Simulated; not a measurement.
# CoSi4Ni3: the cost of one run

Program: an electronic-structure code. Level of theory: DFT PBE, scalar-relativistic, plane waves, PAW. These are calculated values, not measurements.

2 further runs of the same task are left out: 1 that didn't finish, 1 set aside as unsound or not needed. Runs told in other sessions of the task aren't counted.

## Step 1: Starting point

Symmetry: Pm, No. 6, monoclinic system. The conventional cell has a = 5.205 Å, b = 3.255 Å, c = 5.715 Å, α = 90.00°, β = 90.16°, γ = 90.00°. Co (site symmetry m) has 6 Si at 2.27 to 2.36 Å in its first shell of neighbours. Si (site symmetry m) has 5 Ni at 2.28 to 2.42 Å and 1 Co at 2.36 Å and 2 Si at 2.61 Å in its first shell of neighbours. Si (site symmetry m) has 1 Co at 2.27 Å and 5 Ni at 2.33 to 2.38 Å in its first shell of neighbours. Si (site symmetry m) is surrounded by 2 Co at 2.29 Å and 4 Ni at 2.31 to 2.40 Å and 2 Si at 2.61 Å. Si (site symmetry m) is surrounded by 4 Ni at 2.27 to 2.42 Å and 2 Co at 2.35 Å. Around Ni (site symmetry m) lie 6 Si at 2.28 to 2.40 Å. Ni (site symmetry m) is surrounded by 6 Si at 2.27 to 2.40 Å. Around Ni (site symmetry m) lie 6 Si at 2.31 to 2.42 Å.

Coordinates:

```
Co Si Ni
1.0
    -5.20533    0.00000    0.00061
     0.00000   -3.25486    0.00000
    -0.03058    0.00000   11.43011
Co Si Ni
2 8 6
Cartesian
  -2.5722 -3.2549 1.7666
  -2.5875 -3.2549 7.4817
  -1.6916 -3.2549 5.3002
  -1.7069 -3.2549 11.0153
  -4.2546 -3.2549 3.2834
  -4.2699 -3.2549 8.9984
  -3.5189 -1.6274 0.4626
  -3.5342 -1.6274 6.1776
  -0.9911 -1.6274 2.3931
  -1.0064 -1.6274 8.1081
  -5.1655 0.0000 1.0830
  -5.1808 0.0000 6.7981
  -2.6475 -1.6274 3.9518
  -2.6628 -1.6274 9.6668
  -0.0410 -1.6274 4.6221
  -0.0563 -1.6274 10.3371
```

It goes back to an entry of the Materials Project, which need not be the stable form.

It is built from the cell relaxed beforehand with the same method (12.10 Å³/atom).

## Step 2: Zero of the scan

The input, input.yaml:

```yaml
crystal:
  lattice:
    - [-5.2053323538, 0.0, 0.0006136088]
    - [0.0, -3.2548627737, 0.0]
    - [-0.0305825384, 0.0, 11.4301125434]
  atoms:
    - { symbol: Co, position: [0.4932437468, 1.0, 0.1545322168] }
    - { symbol: Co, position: [0.4932437468, 1.0, 0.6545322168] }
    - { symbol: Si, position: [0.322254881, 1.0, 0.4636916014] }
    - { symbol: Si, position: [0.322254881, 1.0, 0.9636916014] }
    - { symbol: Si, position: [0.8156713951, 1.0, 0.287211438] }
    - { symbol: Si, position: [0.8156713951, 1.0, 0.787211438] }
    - { symbol: Si, position: [0.6757890612, 0.5, 0.0404331881] }
    - { symbol: Si, position: [0.6757890612, 0.5, 0.5404331881] }
    - { symbol: Si, position: [0.1891707213, 0.5, 0.2093539414] }
    - { symbol: Si, position: [0.1891707213, 0.5, 0.7093539414] }
    - { symbol: Ni, position: [0.9917870131, 0.0, 0.0946960801] }
    - { symbol: Ni, position: [0.9917870131, 0.0, 0.5946960801] }
    - { symbol: Ni, position: [0.5065762365, 0.5, 0.3457059622] }
    - { symbol: Ni, position: [0.5065762365, 0.5, 0.8457059622] }
    - { symbol: Ni, position: [0.0055079351, 0.5, 0.404374572] }
    - { symbol: Ni, position: [0.0055079351, 0.5, 0.904374572] }
basis:
  ecutwfc: 420
kpoints:
  mp_grid: { grid: [8, 12, 4] }
hamiltonian:
  xc: pbe
scf:
  occupations: { method: gaussian, width: 0.15 }
output:
  forces: true
  stress: true
  eigenvalues: true
  write_density: true
  write_potential: true
  elf: true
  volumetric_format: npy
```

Command:

```bash
dft run input.yaml --threads 2 --pin off --max-ram 5120MiB --backend cpu --events-out ev --progress --plain --runs-dir out
```

What time and memory should one allow on 2 threads of Intel Xeon at 2.80GHz (Skylake/Cascade Lake), shared host?

About 2.2 min, with a peak of 1.9 GiB.
